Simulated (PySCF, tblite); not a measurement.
**C4H14GeN2Si: geometry, infrared bands and NMR shifts**

Aim: predict the infrared bands and NMR shifts of C4H14GeN2Si (`C/N=C/[C@H](NC)[GeH2][SiH3]`).

Programs: tblite 0.8.0 and PySCF 2.14.0, with density-fitted response routines of our own. Each step states its level of theory. These are calculated values for one molecule in the gas phase, unless marked as measured. Atoms are numbered from 0 throughout.

## Step 1: The starting structure

22 atoms, charge 0, multiplicity 1; geometry from: force field or distance geometry start.

Bonds of the start (Å): C0–N1 1.44, N1–C2 1.29, C2–C3 1.50, C3–N4 1.45, N4–C5 1.47, C3–Ge6 1.96, Ge6–Si7 2.31, C0–H8 1.11, C0–H9 1.12, C0–H10 1.11, C2–H11 1.10, C3–H12 1.12, N4–H13 1.05, C5–H14 1.11, C5–H15 1.10, C5–H16 1.12, Ge6–H17 1.54, Ge6–H18 1.56, Si7–H19 1.47, Si7–H20 1.46, Si7–H21 1.48.

## Step 2: Relaxing the molecule with GFN2-xTB

The job: settings as JSON, then the geometry in Å.

```
{"job": {"kind": "relax", "xc": "GFN2-xTB", "basis": "xTB"}, "charge": 0, "multiplicity": 1}
C     -1.985300    -2.006900    -0.901400
N     -0.987400    -1.040500    -0.540900
C     -1.150500    -0.206900     0.429900
C     -0.089200     0.799200     0.770200
N      0.319700     1.564700    -0.396200
C     -0.718500     2.529600    -0.794800
Ge     1.453200    -0.157000     1.517300
Si     2.539400    -1.361900    -0.128300
H     -1.615400    -2.623600    -1.742700
H     -2.923200    -1.479900    -1.216700
H     -2.222500    -2.672600    -0.042500
H     -2.099400    -0.189600     0.982100
H     -0.470000     1.468600     1.589400
H      1.173900     2.123400    -0.152400
H     -0.361900     3.124700    -1.664300
H     -1.647800     2.005900    -1.079600
H     -0.930500     3.240500     0.041700
H      2.442800     0.867900     2.113200
H      0.978400    -1.115400     2.649100
H      2.921400    -0.456200    -1.216800
H      3.732300    -1.992400     0.434300
H      1.630100    -2.402100    -0.651300
```

The run is started by

```console
OMP_NUM_THREADS=1 python probes_run.py task.json out
```

This one command runs all jobs of the session in turn.

The log of the run:

```text
step      E/eV     max force
  0    -684.40882    1.967
  1    -684.51240    1.785
  2    -684.57768    0.598
  3    -684.61324    0.375
  4    -684.63820    0.415
  5    -684.66280    0.334
  6    -684.68299    0.271
  7    -684.69691    0.245
  8    -684.70605    0.189
  9    -684.71170    0.134
 10    -684.71553    0.130
 11    -684.71905    0.141
 12    -684.72317    0.181
 13    -684.72726    0.157
 14    -684.73009    0.108
 15    -684.73162    0.094
 16    -684.73260    0.064
 17    -684.73349    0.081
 18    -684.73441    0.080
 19    -684.73542    0.079
 20    -684.73665    0.094
 21    -684.73810    0.095
 22    -684.73963    0.091
 23    -684.74113    0.088
 24    -684.74272    0.091
 25    -684.74459    0.115
 26    -684.74679    0.108
 27    -684.74911    0.104
 28    -684.75128    0.108
 29    -684.75322    0.096
 30    -684.75498    0.088
 31    -684.75666    0.089
 32    -684.75835    0.086
 33    -684.76012    0.101
 34    -684.76192    0.107
 35    -684.76371    0.102
 36    -684.76545    0.097
 37    -684.76725    0.095
 38    -684.76929    0.109
 39    -684.77167    0.124
 40    -684.77444    0.126
 41    -684.77786    0.144
 42    -684.78237    0.207
 43    -684.78845    0.232
 44    -684.79513    0.218
 45    -684.78564    1.008
 46    -684.80535    0.182
 47    -684.80950    0.141
 48    -684.81942    0.314
 49    -684.82426    0.237
 50    -684.83557    0.181
 51    -684.83985    0.214
 52    -684.84447    0.213
 53    -684.85024    0.147
 54    -684.85631    0.197
 55    -684.85817    0.127
 56    -684.86150    0.105
 57    -684.86384    0.101
 58    -684.86553    0.093
 59    -684.86697    0.122
 60    -684.86878    0.118
 61    -684.87098    0.142
 62    -684.87334    0.126
 63    -684.87572    0.125
 64    -684.87813    0.117
 65    -684.88068    0.160
 66    -684.88421    0.148
 67    -684.88737    0.125
 68    -684.89015    0.124
 69    -684.89299    0.152
 70    -684.89636    0.176
 71    -684.89980    0.162
 72    -684.90266    0.093
 73    -684.90471    0.081
 74    -684.90635    0.212
 75    -684.90834    0.116
 76    -684.91088    0.108
 77    -684.91373    0.083
 78    -684.91502    0.079
 79    -684.91635    0.064
 80    -684.91722    0.060
 81    -684.91806    0.064
 82    -684.91885    0.080
 83    -684.91961    0.071
 84    -684.92021    0.048
 85    -684.92071    0.049
 86    -684.92124    0.051
 87    -684.92182    0.041
 88    -684.92241    0.050
 89    -684.92290    0.053
 90    -684.92327    0.047
 91    -684.92357    0.035
 92    -684.92387    0.036
 93    -684.92421    0.041
 94    -684.92452    0.033
 95    -684.92477    0.035
 96    -684.92503    0.039
 97    -684.92540    0.045
 98    -684.92593    0.058
 99    -684.92663    0.059
100    -684.92732    0.065
101    -684.92786    0.058
102    -684.92829    0.043
103    -684.92866    0.038
104    -684.92896    0.032
105    -684.92922    0.029
106    -684.92944    0.035
107    -684.92966    0.033
108    -684.92990    0.036
109    -684.93018    0.041
110    -684.93051    0.042
111    -684.93089    0.043
112    -684.93133    0.048
113    -684.93183    0.047
114    -684.93235    0.047
115    -684.93286    0.044
116    -684.93333    0.052
117    -684.93370    0.034
118    -684.93396    0.034
119    -684.93418    0.035
120    -684.93445    0.051
121    -684.93478    0.049
122    -684.93502    0.044
123    -684.93518    0.031
124    -684.93530    0.022
125    -684.93543    0.020
126    -684.93556    0.028
127    -684.93584    0.046
128    -684.93614    0.048
129    -684.93645    0.038
130    -684.93668    0.035
131    -684.93690    0.032
132    -684.93712    0.031
133    -684.93736    0.037
134    -684.93759    0.031
135    -684.93781    0.043
136    -684.93801    0.039
137    -684.93822    0.063
138    -684.93843    0.037
139    -684.93861    0.034
140    -684.93877    0.043
141    -684.93890    0.037
142    -684.93904    0.026
143    -684.93920    0.037
144    -684.93944    0.043
145    -684.93967    0.040
146    -684.93983    0.031
147    -684.93994    0.029
148    -684.94004    0.026
149    -684.94018    0.028
150    -684.94037    0.035
151    -684.94055    0.034
152    -684.94076    0.032
153    -684.94100    0.031
154    -684.94130    0.037
155    -684.94163    0.049
156    -684.94196    0.041
157    -684.94225    0.037
158    -684.94251    0.029
159    -684.94273    0.026
160    -684.94293    0.025
161    -684.94311    0.024
162    -684.94329    0.028
163    -684.94343    0.030
164    -684.94358    0.029
165    -684.94374    0.033
166    -684.94393    0.036
167    -684.94408    0.031
168    -684.94423    0.036
169    -684.94437    0.026
170    -684.94450    0.021
171    -684.94461    0.023
172    -684.94468    0.018
173    -684.94473    0.016
174    -684.94478    0.014
175    -684.94483    0.013
176    -684.94487    0.016
177    -684.94492    0.017
178    -684.94498    0.018
179    -684.94505    0.016
180    -684.94510    0.014
181    -684.94514    0.018
182    -684.94518    0.015
183    -684.94522    0.019
184    -684.94530    0.022
185    -684.94541    0.027
186    -684.94554    0.027
187    -684.94566    0.019
188    -684.94576    0.025
189    -684.94584    0.020
190    -684.94594    0.025
191    -684.94604    0.022
192    -684.94613    0.025
193    -684.94619    0.021
194    -684.94624    0.017
195    -684.94630    0.016
196    -684.94636    0.015
197    -684.94643    0.018
198    -684.94651    0.023
199    -684.94658    0.025
200    -684.94663    0.017
201    -684.94667    0.016
202    -684.94670    0.015
203    -684.94672    0.014
204    -684.94675    0.013
205    -684.94678    0.011
206    -684.94680    0.013
207    -684.94684    0.012
208    -684.94688    0.015
209    -684.94691    0.014
210    -684.94694    0.011
211    -684.94697    0.012
212    -684.94701    0.015
213    -684.94705    0.015
214    -684.94708    0.012
215    -684.94712    0.013
216    -684.94715    0.013
217    -684.94718    0.013
218    -684.94721    0.011
219    -684.94723    0.010
220    -684.94725    0.009
```

The steps of the relaxation: (not every step is listed)

| step | energy from step 0 (eV) | largest force (eV/Å) |
| --- | --- | --- |
| 0 | 0.0000 | 1.9666 |
| 1 | -0.1036 | 1.7846 |
| 2 | -0.1689 | 0.5980 |
| 3 | -0.2044 | 0.3752 |
| 4 | -0.2294 | 0.4155 |
| 5 | -0.2540 | 0.3343 |
| 6 | -0.2742 | 0.2709 |
| 7 | -0.2881 | 0.2448 |
| 8 | -0.2972 | 0.1892 |
| 28 | -0.3425 | 0.1078 |
| 48 | -0.4106 | 0.3138 |
| 68 | -0.4813 | 0.1243 |
| 88 | -0.5136 | 0.0503 |
| 108 | -0.5211 | 0.0364 |
| 128 | -0.5273 | 0.0485 |
| 148 | -0.5312 | 0.0261 |
| 168 | -0.5354 | 0.0361 |
| 188 | -0.5369 | 0.0252 |
| 208 | -0.5381 | 0.0147 |
| 215 | -0.5383 | 0.0127 |
| 216 | -0.5383 | 0.0127 |
| 217 | -0.5384 | 0.0134 |
| 218 | -0.5384 | 0.0112 |
| 219 | -0.5384 | 0.0098 |
| 220 | -0.5384 | 0.0087 |

Close pairs (by a distance rule), those that changed most:

| bond | before (Å) | after (Å) | change (Å) |
| --- | --- | --- | --- |
| Ge6–H18 | 1.557 | 1.511 | -0.046 |
| C3–Ge6 | 1.963 | 2.003 | +0.041 |
| N1–C2 | 1.290 | 1.256 | -0.034 |
| N4–H13 | 1.049 | 1.018 | -0.031 |
| C0–H9 | 1.121 | 1.098 | -0.024 |
| C5–H14 | 1.112 | 1.089 | -0.023 |
| N4–C5 | 1.472 | 1.450 | -0.022 |
| C0–H10 | 1.112 | 1.091 | -0.021 |

The end geometry stands in the next job.

## Step 3: Infrared spectrum with GFN2-xTB

The job: settings as JSON, then the geometry in Å.

```
{"job": {"kind": "ir", "xc": "GFN2-xTB", "basis": "xTB"}, "charge": 0, "multiplicity": 1}
C     -1.800024    -2.245727    -0.483768
N     -0.911837    -1.285241     0.093303
C     -1.147110    -0.053266     0.026395
C     -0.184358     0.855790     0.697449
N      0.372152     1.843305    -0.216713
C     -0.565239     2.866247    -0.639006
Ge     1.272673    -0.355176     1.347898
Si     2.343419    -1.532836    -0.355428
H     -1.237105    -2.843052    -1.201846
H     -2.665407    -1.788914    -0.980811
H     -2.145663    -2.913280     0.306735
H     -2.029793     0.358354    -0.479551
H     -0.730472     1.345940     1.527879
H      1.150719     2.293577     0.260050
H     -0.026487     3.635284    -1.190557
H     -1.305014     2.424927    -1.306921
H     -1.096853     3.340400     0.201441
H      2.214136     0.601390     2.093103
H      0.704956    -1.142471     2.505632
H      1.955877    -1.015103    -1.665992
H      3.800542    -1.412667    -0.240429
H      2.020477    -2.958096    -0.299714
```

The log of the run:

```text
mode    cm-1     km/mol
  1      33.0      0.88
  2      58.4      1.09
  3      68.1      0.26
  4      74.4      0.18
  5      90.3      1.11
  6     122.1      7.85
  7     163.3      0.11
  8     170.1      1.92
  9     214.1     12.16
 10     231.2      0.49
 11     305.5     13.78
 12     339.9      5.84
 13     367.8     49.30
 14     379.2      4.00
 15     429.0      6.05
 16     475.7     22.82
 17     485.9      6.34
 18     556.5      5.51
 19     612.4    226.81
 20     645.8      7.81
 21     695.7    521.54
 22     783.8    219.06
 23     791.7    218.63
 24     793.0    133.98
 25     823.6     88.49
 26     876.7     26.40
 27     888.6    140.91
 28     979.8     12.52
 29    1013.3     29.92
 30    1076.1      8.54
 31    1084.4      2.00
 32    1104.0     19.83
 33    1113.4      6.41
 34    1140.2     25.14
 35    1163.4      2.23
 36    1212.8     10.06
 37    1268.4     22.34
 38    1316.6     21.23
 39    1390.0      0.04
 40    1399.5      9.80
 41    1420.6      9.15
 42    1457.4      3.21
 43    1473.5     10.46
 44    1489.8      2.27
 45    1504.0      5.07
 46    1749.9     30.92
 47    1769.0    504.89
 48    1923.4    467.88
 49    2224.3    319.84
 50    2258.8    241.67
 51    2268.6    272.58
 52    2727.1     88.70
 53    2846.9     74.15
 54    2849.7    170.41
 55    2903.6     94.06
 56    2988.2     17.02
 57    3003.4     20.78
 58    3004.1     34.92
 59    3018.5     41.81
 60    3315.0     12.13
```

The strongest bands and the atoms that carry them (share of the mass-weighted mode):

| cm⁻¹ | km/mol | atoms |
| --- | --- | --- |
| 612 | 226.8 | H18 56 %, C3 13 % |
| 696 | 521.5 | H17 28 %, C3 27 % |
| 784 | 219.1 | H21 44 %, H19 40 % |
| 1769 | 504.9 | H17 93 % |
| 1923 | 467.9 | H18 94 % |
| 2224 | 319.8 | H20 97 % |
| 2259 | 241.7 | H21 96 % |
| 2269 | 272.6 | H19 96 % |

## Step 4: Nuclear shieldings: PBE0/pcSseg-1

The job, as its differences from that of step 3:

```diff
@@ -1,2 +1,2 @@
-{"job": {"kind": "ir", "xc": "GFN2-xTB", "basis": "xTB"}, "charge": 0, "multiplicity": 1}
+{"job": {"kind": "nmr", "xc": "PBE0", "basis": "pcSseg-1"}, "charge": 0, "multiplicity": 1}
 C     -1.800024    -2.245727    -0.483768
```

With the program's defaults for keys left out, this is: GIAO PBE0/pcSseg-1 NMR shielding, non-relativistic, gas phase.

The log of the run:

```text
coarse grid: 79400 points
cycle   1  E = -2635.7626264208  dE =  2.294e-02  |g| = 8.934e-01  |ddm| = 4.229e+00
cycle   2  E = -2635.7378194237  dE =  2.481e-02  |g| = 9.055e-01  |ddm| = 1.114e+00
cycle   3  E = -2635.8258941526  dE = -8.807e-02  |g| = 1.676e-01  |ddm| = 7.207e-01
cycle   4  E = -2635.8302911924  dE = -4.397e-03  |g| = 8.406e-02  |ddm| = 1.625e-01
cycle   5  E = -2635.8316205903  dE = -1.329e-03  |g| = 1.569e-02  |ddm| = 7.300e-02
cycle   6  E = -2635.8316780068  dE = -5.742e-05  |g| = 4.351e-03  |ddm| = 1.895e-02
cycle   7  E = -2635.8316817160  dE = -3.709e-06  |g| = 9.534e-04  |ddm| = 4.491e-03
final grid: 166992 points
cycle   8  E = -2635.8316933891  dE = -4.471e-08  |g| = 1.195e-03  |ddm| = 3.921e-03
cycle   9  E = -2635.8316931834  dE =  2.057e-07  |g| = 1.658e-03  |ddm| = 2.780e-03
cycle  10  E = -2635.8316936795  dE = -4.962e-07  |g| = 1.548e-04  |ddm| = 1.447e-03
cycle  11  E = -2635.8316936845  dE = -4.941e-09  |g| = 5.810e-05  |ddm| = 1.735e-04
cycle  12  E = -2635.8316936852  dE = -6.848e-10  |g| = 7.279e-06  |ddm| = 5.185e-05
converged SCF energy = -2635.8316936852

GIAO shielding tensors (ppm)
atom      isotropic    diamagn.    paramagn.     s11        s22        s33       span
  0 C      138.323     245.525    -107.202    113.328    121.094    180.547     67.219
  1 N     -102.267     332.585    -434.852   -416.810   -115.608    225.617    642.427
  2 C       15.910     257.501    -241.591    -81.598     16.247    113.082    194.680
  3 C      120.308     254.583    -134.275    107.877    117.768    135.280     27.403
  4 N      222.240     320.157     -97.918    182.044    224.187    260.489     78.445
  5 C      145.947     245.100     -99.153    112.677    141.029    184.135     71.458
  6 Ge    1582.238    2756.672   -1174.434   1498.007   1556.609   1692.097    194.090
  7 Si     457.342     880.085    -422.743    446.535    448.547    476.943     30.408
  8 H       27.923      29.476      -1.553     24.099     27.726     31.944      7.845
  9 H       28.584      28.986      -0.403     25.561     26.973     33.218      7.656
 10 H       27.970      28.283      -0.313     24.527     26.529     32.854      8.327
 11 H       23.409      33.836     -10.427     21.707     23.238     25.282      3.575
 12 H       28.159      34.209      -6.050     25.192     27.712     31.574      6.382
 13 H       31.149      34.958      -3.809     19.940     34.281     39.224     19.284
 14 H       28.796      28.246       0.550     24.119     26.416     35.854     11.735
 15 H       28.821      30.692      -1.871     23.998     27.359     35.106     11.108
 16 H       29.267      28.958       0.309     25.106     27.056     35.638     10.532
 17 H       28.146      30.939      -2.793     21.462     23.260     39.717     18.255
 18 H       27.636      30.749      -3.112     21.566     22.333     39.011     17.445
 19 H       28.208      29.388      -1.180     24.326     27.525     32.772      8.446
 20 H       28.216      28.501      -0.285     24.139     25.555     34.955     10.817
 21 H       28.151      29.028      -0.877     24.305     26.064     34.084      9.778
```

Run time: 3.2 min. Hardware: 1 thread of AMD EPYC, shared host; peak memory 1.1 GiB.

Shifts follow as δ = σ(reference) − σ, with reference shieldings (ppm) from runs at the same level and on the same kind of geometry: 1H TMS 31.72, 13C TMS 186.9, 29Si TMS 349.2, 15N NH3 267.7, 73Ge GeMe4 1331. The references are single molecules in the gas phase, so shifts against H2O, NH3, PH3, H3PO4 or CFCl3 are not on the usual liquid scales and can be off by tens of ppm. Atoms listed in one row are averaged.

| atoms | environment | σ (ppm) | δ (ppm) |
| --- | --- | --- | --- |
| C2 | C=N carbon | 15.9 | 171.0 |
| C3 | sp3 CH bonded to Ge and N | 120.3 | 66.6 |
| C0 | methyl carbon bonded to N | 138.3 | 48.6 |
| C5 | methyl carbon bonded to N | 145.9 | 41.0 |
| H11 | hydrogen on a C=N carbon | 23.41 | 8.31 |
| H18 | hydrogen on a germanium bonded to C, Si | 27.64 | 4.08 |
| H17 | hydrogen on a germanium bonded to C, Si | 28.15 | 3.57 |
| H8, H9, H10 | hydrogen on a methyl carbon bonded to N | 28.16 | 3.56 |
| H12 | hydrogen on an sp3 CH bonded to Ge and N | 28.16 | 3.56 |
| H19, H20, H21 | hydrogen on a silicon bonded to Ge | 28.19 | 3.53 |
| H14, H15, H16 | hydrogen on a methyl carbon bonded to N | 28.96 | 2.76 |
| H13 | hydrogen on an amine nitrogen | 31.15 | 0.57 |
| N1 | imine nitrogen | -102.3 | 370.0 |
| N4 | amine nitrogen | 222.2 | 45.5 |
| Ge6 | germanium bonded to C, Si, 2 H | 1582 | -251 |
| Si7 | silicon bonded to Ge, 3 H | 457.3 | -108.2 |

Charges from the same density, by scheme (e):

| atoms | Mulliken | IAO | Hirshfeld | ESP fit |
| --- | --- | --- | --- | --- |
| C0 | -0.08 | -0.31 | -0.07 | -0.27 |
| N1 | -0.51 | -0.26 | -0.10 | -0.19 |
| C2 | 0.25 | 0.04 | 0.05 | 0.21 |
| C3 | -0.41 | -0.24 | -0.07 | -0.11 |
| N4 | -0.47 | -0.41 | -0.17 | -0.55 |
| C5 | -0.12 | -0.31 | -0.07 | -0.19 |
| Ge6 | 0.10 | 0.35 | 0.21 | 0.08 |
| Si7 | 0.39 | 0.32 | 0.21 | 0.25 |

Mayer bond orders: C0–N1 1.00, N1–C2 1.87, C2–C3 0.91, C3–N4 0.96, N4–C5 0.99, C3–Ge6 0.83, Ge6–Si7 0.90.

The fields below are evaluated on a grid from the run's orbitals.

Frontier orbitals at PBE0/pcSseg-1, with the share of their density that lies nearest to each atom:

| orbital | energy (eV) | lies on |
| --- | --- | --- |
| HOMO | -6.55 | N4 57 %; H12, H16 about 8 % each; H13 6 % |
| LUMO | -0.35 | C2 34 %; N1 32 %; H11 9 % |

ELF in a plane through or near 6 of the atoms.

Values, 10 rows by 14 columns:
```
0.00 0.00 0.00 0.00 0.00 0.00 0.00 0.00 0.00 0.00 0.00 0.00 0.00 0.00
0.00 0.00 0.00 0.00 0.31 0.49 0.01 0.00 0.00 0.00 0.00 0.00 0.00 0.00
0.00 0.00 0.00 0.06 0.92 0.98 0.07 0.01 0.00 0.00 0.00 0.00 0.00 0.00
0.00 0.00 0.63 0.95 0.36 0.13 0.74 0.11 0.02 0.88 0.23 0.00 0.00 0.00
0.00 0.00 0.90 1.00 0.84 0.42 0.39 0.09 0.64 0.76 0.11 0.22 0.01 0.00
0.00 0.00 0.00 0.00 0.02 0.70 0.53 0.46 0.16 0.56 0.36 0.61 0.02 0.00
0.00 0.00 0.01 0.63 0.88 0.64 0.50 0.84 0.78 0.43 0.52 0.09 0.00 0.00
0.00 0.00 0.00 0.07 0.32 0.98 0.62 0.44 0.91 0.00 0.00 0.00 0.00 0.00
0.00 0.00 0.00 0.00 0.02 0.75 0.33 0.00 0.00 0.00 0.00 0.00 0.00 0.00
0.00 0.00 0.00 0.00 0.00 0.00 0.00 0.00 0.00 0.00 0.00 0.00 0.00 0.00
```
The map spans 12.4 Å across and 12.1 Å up, centred on the molecule. Atoms in the plane (x, y in Å): C0 (-2.0, -2.2), N4 (1.8, 0.6), C5 (2.9, -0.3), H9 (-1.4, -3.0), H11 (0.6, -2.0), H13 (2.1, 1.5).

On the surface of density 0.002 e/bohr³ the electrostatic potential runs from -1.34 V near N4 to 1.13 V near H13.

## Step 5: Results

| quantity | value |
| --- | --- |
| strongest single infrared mode (GFN2-xTB) | 696 cm⁻¹, 522 km/mol |
| zero-point energy (GFN2-xTB) | 104.3 kcal/mol |
| 13C shifts against TMS (PBE0/pcSseg-1) | 171.0, 66.6, 48.6, 41.0 ppm |
| 1H shifts against TMS (PBE0/pcSseg-1, means over atoms taken as alike) | 8.31, 4.08, 3.57, 3.56, 3.56, 3.53, 2.76, 0.57 ppm |
| 15N shifts against NH3 (PBE0/pcSseg-1) | 370.0, 45.5 ppm |
| 73Ge shifts against GeMe4 (PBE0/pcSseg-1) | -251 ppm |
| 29Si shifts against TMS (PBE0/pcSseg-1) | -108.2 ppm |
| surface potential, least and greatest | -1.34 V and 1.13 V |

**Reading.** Over 220 steps the energy fell by 0.538 eV; of the close pairs, Ge6–H18 changed most, 1.557 to 1.511 Å. All 60 modes are real, so the xTB geometry is a minimum. The strongest single mode, at 696 cm⁻¹, is spread over many atoms; the largest shares are those of H17, C3. Unscaled tight-binding wavenumbers are off by several per cent, some by more. Its intensities can rank the bands wrongly. At PBE0/pcSseg-1: The widest tensor belongs to N1: span 642 ppm, with a paramagnetic part of -435 ppm. At PBE0/pcSseg-1, counted by nearest atom on the grid, the HOMO lies on N4 57 %; H12, H16 about 8 % each, the LUMO on C2 34 %; N1 32 %. Spin-orbit coupling is left out, which matters for shieldings and couplings at and beside the heavy atoms.
